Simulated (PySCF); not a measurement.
# C6N6Os (-4): ligand-field states

Aim: compute the ligand-field states of C6N6Os (-4).

Computed with PySCF 2.14.0 and routines of our own; the level stands in each step. Atoms count from 0.

## 1. The starting structure

13 atoms, charge -4, states of the metal's open shell are computed; geometry from: model start, shaken.

## 2. Relaxing the molecule at PBE0-D3(BJ)/def2-SVP

What the job is given:

```
{"job": {"xc": "PBE0", "basis": "def2-SVP", "d3": "d3bj", "grid": 1, "maxiter": 45, "solvent": "water", "kind": "geom"}, "charge": -4, "metal": "Os", "open_shell": "d6"}
Os     0.000020     0.004480    -0.004110
C     -0.013360    -0.006820     2.005130
N      0.000900     0.020100     3.177620
C     -0.009310     0.007350    -2.014650
N      0.001580    -0.013960    -3.185440
C      2.030430    -0.020160    -0.006860
N      3.156480    -0.019340    -0.027630
C     -2.023530    -0.019010     0.004070
N     -3.182650    -0.002800    -0.037750
C     -0.008080     2.019270     0.001700
N     -0.022950     3.177830    -0.014680
C     -0.012130    -2.004090    -0.012110
N     -0.000490    -3.171730    -0.008750
```

The run is started by

```console
$ OMP_NUM_THREADS=1 python lf_run.py task.json out
```

This one command runs all jobs of the session in turn.

The log of the run:

```text
step   0  E = -647.38447424  max force = 0.132714
step   1  E = -647.39479531  max force = 0.017595
step   2  E = -647.39578976  max force = 0.001848
step   3  E = -647.39579984  max force = 0.001293
step   4  E = -647.39584868  max force = 0.000254
step   5  E = -647.39585754  max force = 0.000157
optimisation converged
```

It took 3.7 min on 1 thread of Arm Neoverse V2, shared host; peak memory 1.4 GiB.

Along the way:

```
step  energy from step 0 (eV)  largest force component (eV/Å)
   0                   0.0000                          6.8244
   1                  -0.2809                          0.9048
   2                  -0.3079                          0.0950
   3                  -0.3082                          0.0665
   4                  -0.3095                          0.0131
   5                  -0.3098                          0.0081
```

Distances of close pairs at the start and the end, largest changes first:

```csv
bond,before (Å),after (Å),change (Å)
C5–N6,1.126,1.177,+0.051
Os0–C11,2.009,2.052,+0.043
Os0–C1,2.009,2.052,+0.043
Os0–C3,2.011,2.052,+0.041
Os0–C9,2.015,2.052,+0.037
Os0–C7,2.024,2.052,+0.028
Os0–C5,2.031,2.052,+0.021
C9–N10,1.159,1.177,+0.018
```

Final coordinates:

```csv
atom,x (Å),y (Å),z (Å)
Os0,-0.00638,-0.00228,-0.00661
C1,-0.00213,-0.01255,2.04538
N2,0.00289,-0.01344,3.22252
C3,-0.00658,0.00950,-2.05821
N4,-0.00474,0.01304,-3.23530
C5,2.04526,-0.00572,-0.01383
N6,3.22236,-0.00842,-0.02094
C7,-2.05836,-0.00030,-0.00906
N8,-3.23544,0.00064,-0.01699
C9,-0.00708,2.04948,0.00467
N10,-0.01030,3.22655,0.00756
C11,-0.01018,-2.05414,-0.01841
N12,-0.01240,-3.23124,-0.02424
```

```csv
at the end point,value
point group (found at 0.08 Å tolerance),Oh
"rotational constants (GHz, main isotopes)","0.643, 0.643, 0.642"
```

## 3. Ligand-field states: state-averaged CASSCF in water

What the job is given:

```
{"job": {"kind": "lf", "basis": {"metal": "x2c-TZVPall", "ligand": "x2c-SVPall"}, "nevpt": true, "solvent": "water"}, "charge": -4, "metal": "Os", "open_shell": "d6"}
Os     0.000000     0.000000     0.000000
C      0.000000     0.000000     2.051828
N      0.000000     0.000000     3.228924
C     -0.000000    -0.000000    -2.051828
N     -0.000000    -0.000000    -3.228924
C      2.051828     0.000000    -0.000000
N      3.228924     0.000000    -0.000000
C     -2.051828    -0.000000     0.000000
N     -3.228924    -0.000000     0.000000
C     -0.000000     2.051828    -0.000000
N     -0.000000     3.228924    -0.000000
C      0.000000    -2.051828     0.000000
N      0.000000    -3.228924     0.000000
```

With the program's defaults for keys left out, this is: state-averaged CASSCF of the metal d shell, SC-NEVPT2 on the averaged canonical orbitals, state-interaction spin-orbit coupling.

The log of the run:

```text
basis functions 249, electrons 158, active (6e, 5o)
stage 1: DIIS on the effective Fock matrix, level shift 0.30
cycle   1  E = -17579.5030250125  dE = -1.758e+04  max|g| = 1.434e+01
cycle   2  E = -17351.9727217615  dE =  2.275e+02  max|g| = 2.389e+01
cycle   3  E = -16333.3312038136  dE =  1.019e+03  max|g| = 4.912e+01
cycle   4  E = -17496.5426248783  dE = -1.163e+03  max|g| = 2.102e+01
cycle   5  E = -17680.1225385489  dE = -1.836e+02  max|g| = 1.320e+01
cycle   6  E = -17762.6152596768  dE = -8.249e+01  max|g| = 7.910e+00
cycle   7  E = -17789.6228546781  dE = -2.701e+01  max|g| = 3.813e+00
cycle   8  E = -17803.9922152802  dE = -1.437e+01  max|g| = 9.989e-01
cycle   9  E = -17805.5196363535  dE = -1.527e+00  max|g| = 3.223e-01
cycle  10  E = -17805.6224834257  dE = -1.028e-01  max|g| = 2.825e-01
cycle  11  E = -17805.7100109168  dE = -8.753e-02  max|g| = 2.024e-01
...
cycle  44  E = -17806.1886991363  dE = -7.152e-08  max|g| = 1.075e-04
cycle  45  E = -17806.1886992998  dE = -1.635e-07  max|g| = 1.526e-04
cycle  46  E = -17806.1886995970  dE = -2.972e-07  max|g| = 1.769e-04
cycle  47  E = -17806.1886999634  dE = -3.664e-07  max|g| = 1.623e-04
cycle  48  E = -17806.1887002334  dE = -2.700e-07  max|g| = 1.485e-04
cycle  49  E = -17806.1887003451  dE = -1.118e-07  max|g| = 6.033e-05
cycle  50  E = -17806.1887003618  dE = -1.664e-08  max|g| = 2.440e-05
cycle  52  E = -17806.1887003644  dE = -2.572e-09  max|g| = 2.026e-05
cycle  53  E = -17806.1887003660  dE = -1.619e-09  max|g| = 1.127e-05
cycle  54  E = -17806.1887003664  dE = -3.783e-10  max|g| = 1.012e-05
cycle  55  E = -17806.1887003666  dE = -2.074e-10  max|g| = 2.131e-06
converged average energy = -17806.1887003666

 mult deg   label        CASSCF/cm-1   NEVPT2/cm-1
   1   1   1A1g                0.0           0.0
   3   1   3H              44690.7       63471.4
   3   1   3F              46759.7       64844.8
   3   1   3F              46760.0       64844.9
   1   1   1I              48170.0       65263.9
   1   1   1G              52608.9       66499.9
   1   1   1G              52609.5       66500.1
   3   1   3H              14807.2       95905.1
   3   1   3H              14807.3       95905.1
   1   1   1I              15195.3       96065.5
   1   1   1I              15195.4       96065.5
   3   1   3G              15639.1       96113.3
   1   1   1G              16237.0       96260.8
   3   1   3F              97234.9      126856.3
   3   1   3F              97234.1      126856.4
   3   1   3F             103901.6      128139.1
   1   1   1G             101004.6      130365.8
   1   1   1G             105032.6      130496.7
   1   1   1G             105033.4      130496.8
   1   1   1D             112050.6      132140.6
   1   1   1D             111584.0      132485.9
   1   1   1D             121567.9      134941.0
   3   1   3F              75937.9      142425.6
   3   1   3F              75938.0      142425.6
   3   1   3H              75281.8      142879.2
   5   1   5D              59609.2      147494.0
   5   1   5D              59609.4      147494.2
   3   1   3F              60785.8      147878.0
   3   1   3F              60786.1      147878.3
   1   1   1I              83064.0      148562.5
   1   1   1G              83412.8      148722.7
   1   1   1G              83412.9      148722.7
   1   1   1D              84318.3      149497.0
   5   1   5D              61961.1      149510.6
   3   1   3G              63030.3      149957.1
   3   1   3H              66573.7      153180.7
   3   1   3H              66574.2      153181.0
   1   1   1I              66900.3      153289.9
   1   1   1I              66900.8      153290.2
   1   1   1G              82573.6      154864.2
   3   1   3G              68742.3      155225.5
   1   1   1F              69558.7      155541.1
   3   1   3G              70108.4      156165.2
   3   1   3G              70108.9      156165.6
   1   1   1D              70969.8      156398.9
   1   1   1D              70970.3      156399.3
   1   1   1I              71363.5      156753.2
   3   1   3F              71215.9      156826.3
   1   1   1G              94942.7      156998.1
   3   1   3G              72781.4      157727.4
   3   1   3G              73308.4      158740.3
   1   1   1F              73736.4      158840.0
   1   1   1G              74002.5      158881.1
   1   1   1D              84993.6      161322.2
   3   1   3A2g            83350.0      166073.4
   5   1   5D             120588.6      191241.2
   3   1   3H             130383.0      199197.1
   3   1   3F             133778.8      202103.7
   3   1   3F             133779.0      202103.8
   3   1   3G             134738.4      202469.2

spin-orbit levels / cm-1
      0.00  x1  1A1g 0.99
  61684.63  x1  3H 0.48 3F 0.26 3F 0.26
  62111.60  x2  3H 0.58 3F 0.14 3F 0.14
  62327.10  x1  3F 0.36 3F 0.36 1I 0.28
  65659.63  x1  3H 0.52 3F 0.24 3F 0.24
  65892.73  x1  3F 0.58 3H 0.39 1G 0.03
  65892.80  x1  3F 0.58 3H 0.39 1G 0.03
  66504.10  x1  3F 0.50 3F 0.50
  66504.27  x1  3F 0.50 3F 0.50
  66816.41  x1  1I 0.72 3F 0.14 3F 0.14
  67505.07  x1  1G 0.82 3F 0.14 3H 0.04
  67505.17  x1  1G 0.82 3F 0.14 3H 0.04
  93137.43  x1  3H 0.35 3H 0.35 3G 0.30
  93185.36  x1  3H 0.35 3H 0.35 1G 0.28
  93190.46  x2  3G 0.31 3H 0.18 3H 0.18
  97314.14  x1  3H 0.50 3H 0.50
  97315.97  x1  3H 0.50 3H 0.50
  97383.09  x2  3H 0.30 3H 0.30 1I 0.17
  97510.45  x1  3G 0.70 3H 0.15 3H 0.15
  97553.29  x1  3G 0.63 1I 0.33 3H 0.03
  97553.31  x1  3G 0.63 1I 0.33 3H 0.03
  97614.29  x1  1G 0.71 3H 0.14 3H 0.14
 123695.17  x1  3F 0.34 3F 0.34 3F 0.20
 126213.07  x1  3F 0.50 3F 0.50
 126454.38  x1  3F 0.74 3F 0.25
 126454.45  x1  3F 0.74 3F 0.25
 127765.49  x1  3F 0.43 3F 0.43 1D 0.14
 127803.08  x1  3F 0.44 3F 0.44 1D 0.12
 128205.28  x1  3F 0.56 1G 0.30 3F 0.13
 128205.30  x1  3F 0.56 1G 0.30 3F 0.13
```

Run time: 93 s. Hardware: 1 thread of Arm Neoverse V2, shared host; peak memory 1.2 GiB.

Warnings kept with the result: an active orbital is not mainly the metal shell.

An active orbital is only 0 % metal, under the run's own bar for a metal shell, so levels, ζ, ground spin and magnetism of this run may not be those of the metal's shell and are not read here.

## 4. Ligand-field states: state-averaged CASSCF (avg hs) in water

The job, as its differences from that of step 3:

```diff
@@ -1,2 +1,2 @@
-{"job": {"kind": "lf", "basis": {"metal": "x2c-TZVPall", "ligand": "x2c-SVPall"}, "nevpt": true, "solvent": "water"}, "charge": -4, "metal": "Os", "open_shell": "d6"}
+{"job": {"kind": "lf", "basis": {"metal": "x2c-TZVPall", "ligand": "x2c-SVPall"}, "nevpt": true, "solvent": "water", "avg": "hs"}, "charge": -4, "metal": "Os", "open_shell": "d6"}
 Os     0.000000     0.000000     0.000000
```

With the program's defaults for keys left out, this is: state-averaged CASSCF of the metal d shell, SC-NEVPT2 on the averaged canonical orbitals, state-interaction spin-orbit coupling.

The log of the run:

```text
basis functions 249, electrons 158, active (6e, 5o)
stage 1: DIIS on the effective Fock matrix, level shift 0.30
cycle   1  E = -17579.5565355544  dE = -1.758e+04  max|g| = 1.434e+01
cycle   2  E = -17352.0978547566  dE =  2.275e+02  max|g| = 2.350e+01
cycle   3  E = -16331.5627984572  dE =  1.021e+03  max|g| = 4.877e+01
cycle   4  E = -17494.3975169267  dE = -1.163e+03  max|g| = 2.119e+01
cycle   5  E = -17667.3491736197  dE = -1.730e+02  max|g| = 1.343e+01
cycle   6  E = -17757.8136249101  dE = -9.046e+01  max|g| = 8.491e+00
cycle   7  E = -17787.1319489971  dE = -2.932e+01  max|g| = 4.510e+00
cycle   8  E = -17804.5364387732  dE = -1.740e+01  max|g| = 1.169e+00
cycle   9  E = -17805.2681186127  dE = -7.317e-01  max|g| = 6.448e-01
cycle  10  E = -17805.5348408984  dE = -2.667e-01  max|g| = 3.569e-01
cycle  11  E = -17805.7334272455  dE = -1.986e-01  max|g| = 1.542e-01
...
cycle  54  E = -17806.2712135404  dE = -2.127e-08  max|g| = 4.495e-05
cycle  55  E = -17806.2712135931  dE = -5.263e-08  max|g| = 8.344e-05
cycle  56  E = -17806.2712137173  dE = -1.242e-07  max|g| = 1.412e-04
cycle  57  E = -17806.2712139977  dE = -2.804e-07  max|g| = 2.198e-04
cycle  58  E = -17806.2712145097  dE = -5.120e-07  max|g| = 2.873e-04
cycle  59  E = -17806.2712151071  dE = -5.974e-07  max|g| = 2.566e-04
cycle  60  E = -17806.2712156389  dE = -5.318e-07  max|g| = 1.028e-04
cycle  61  E = -17806.2712157514  dE = -1.125e-07  max|g| = 5.992e-05
cycle  62  E = -17806.2712157617  dE = -1.030e-08  max|g| = 4.267e-05
cycle  63  E = -17806.2712157664  dE = -4.649e-09  max|g| = 1.556e-05
cycle  64  E = -17806.2712157674  dE = -1.040e-09  max|g| = 8.306e-06
converged average energy = -17806.2712157674

 mult deg   label        CASSCF/cm-1   NEVPT2/cm-1
   1   1   1A1g                0.0           0.0
   3   1   3H              44114.5       67348.0
   3   1   3F              44116.8       67351.0
   1   1   1I              49012.0       68425.5
   1   1   1G              49018.3       68426.6
   3   1   3G              45830.1       69480.1
   1   1   1G              53250.3       69994.3
   3   1   3H               8213.7      111631.4
   3   1   3F               9553.2      111733.2
   3   1   3F               9555.0      111733.4
   1   1   1I               8568.8      111791.1
   1   1   1G               9930.0      111913.9
   1   1   1G               9931.8      111914.0
   3   1   3F              99715.0      132265.0
   3   1   3F              99724.4      132267.1
   3   1   3F              92959.3      132613.3
   1   1   1G             107272.8      133608.6
   1   1   1D             101581.5      135158.9
   1   1   1G             101731.3      135451.5
   1   1   1G             108243.2      136336.6
   1   1   1G             108252.4      136339.0
   3   2   3F              69681.5      158242.2
   3   1   3F              70688.8      158280.7
   1   1   1D             123106.6      159484.0
   5   1   5D              51793.5      162296.8
   3   1   3F              52623.5      162694.1
   5   1   5D              53892.1      164426.5
   5   1   5D              53895.0      164429.6
   1   1   1G              78140.4      164592.6
   1   1   1G              78140.8      164592.8
   3   1   3H              54776.9      164910.7
   3   1   3H              54779.8      164913.9
   1   1   1D              78726.3      164999.9
   1   1   1D              79445.7      165531.5
   3   1   3H              59201.2      168338.1
   1   1   1I              59513.1      168460.5
   1   1   1G              77806.1      168764.2
   1   1   1F              63244.2      171036.1
   3   1   3H              62691.3      171049.9
   3   1   3F              63022.6      171379.7
   3   1   3F              63029.7      171385.6
   3   1   3G              63163.6      171391.9
   1   1   1I              63314.1      171433.7
   1   1   1I              63321.1      171439.4
   1   1   1G              63697.8      171684.9
   1   1   1G              90869.1      173360.0
   3   1   3P              66060.2      173486.9
   3   1   3G              66063.3      173488.6
   3   1   3G              66239.6      174199.3
   1   1   1D              66689.4      174201.5
   1   1   1D              66692.6      174204.9
   1   1   1F              66798.1      174521.9
   1   1   1D              79158.2      179839.8
   3   1   3F              78308.8      182790.0
   5   1   5D             113570.3      206542.4
   1   1   1I             121794.6      212898.5
   3   1   3H             124743.8      214946.8
   3   1   3G             128854.7      218263.3
   3   1   3F             128634.5      218382.4
   3   1   3F             128638.6      218385.0

spin-orbit levels / cm-1
      0.00  x1  1A1g 0.99
  65093.41  x1  3H 0.41 3F 0.41 3G 0.18
  65346.51  x1  3H 0.43 3F 0.43 1G 0.14
  65503.40  x1  3H 0.50 1G 0.29 3G 0.20
  65504.25  x1  3F 0.50 1I 0.29 3G 0.20
  69097.04  x1  3F 0.49 3H 0.49
  69122.62  x1  3F 0.50 3H 0.50
  69690.96  x1  1G 0.50 3H 0.45 3G 0.04
  69691.83  x1  1I 0.50 3F 0.45 3G 0.04
  70692.91  x1  3G 0.81 3F 0.09 3H 0.09
  70785.50  x1  3G 0.75 1G 0.21 3H 0.04
  70785.59  x1  3G 0.75 1I 0.21 3F 0.04
  70946.81  x1  1G 0.85 3F 0.07 3H 0.07
 108649.36  x1  3H 0.35 3F 0.32 3F 0.32
 108704.56  x1  1I 0.34 3F 0.33 3F 0.33
 108706.97  x1  3H 0.36 3F 0.33 1G 0.30
 108706.98  x1  3H 0.36 3F 0.33 1G 0.30
 113156.18  x1  3H 0.64 3F 0.18 3F 0.18
 113174.26  x1  3H 0.59 3F 0.36 1G 0.05
 113174.34  x1  3H 0.59 3F 0.36 1G 0.05
 113262.20  x1  1I 0.65 3F 0.17 3F 0.17
 113275.12  x1  3F 0.50 3F 0.50
 113277.59  x1  3F 0.50 3F 0.50
 113383.49  x1  1G 0.64 3F 0.31 3H 0.04
 113383.55  x1  1G 0.64 3F 0.31 3H 0.04
 128960.19  x1  3F 0.33 3F 0.25 3F 0.25
 131249.55  x1  3F 0.50 3F 0.50
 131638.40  x1  3F 0.64 3F 0.36
 131639.30  x1  3F 0.64 3F 0.36
 132756.39  x1  1G 0.32 3F 0.23 3F 0.23
```

Wall time 97 s (1 thread of Arm Neoverse V2, shared host); peak memory 1.2 GiB.

Warnings kept with the result: an active orbital is not mainly the metal shell.

An active orbital is only 0 % metal, under the run's own bar for a metal shell, so levels, ζ, ground spin and magnetism of this run may not be those of the metal's shell and are not read here.

## 5. Summary of results

| quantity | value |
| --- | --- |
| point group | Oh |
| rotational constants (main isotopes) | 0.64, 0.64, 0.64 GHz |

What this shows: Relaxing lowered the energy by 0.310 eV in 5 steps; the close pair that moved most is C5–N6, from 1.126 to 1.177 Å. Steps 3, 4 are set aside: its active space failed the test for the metal's shell.
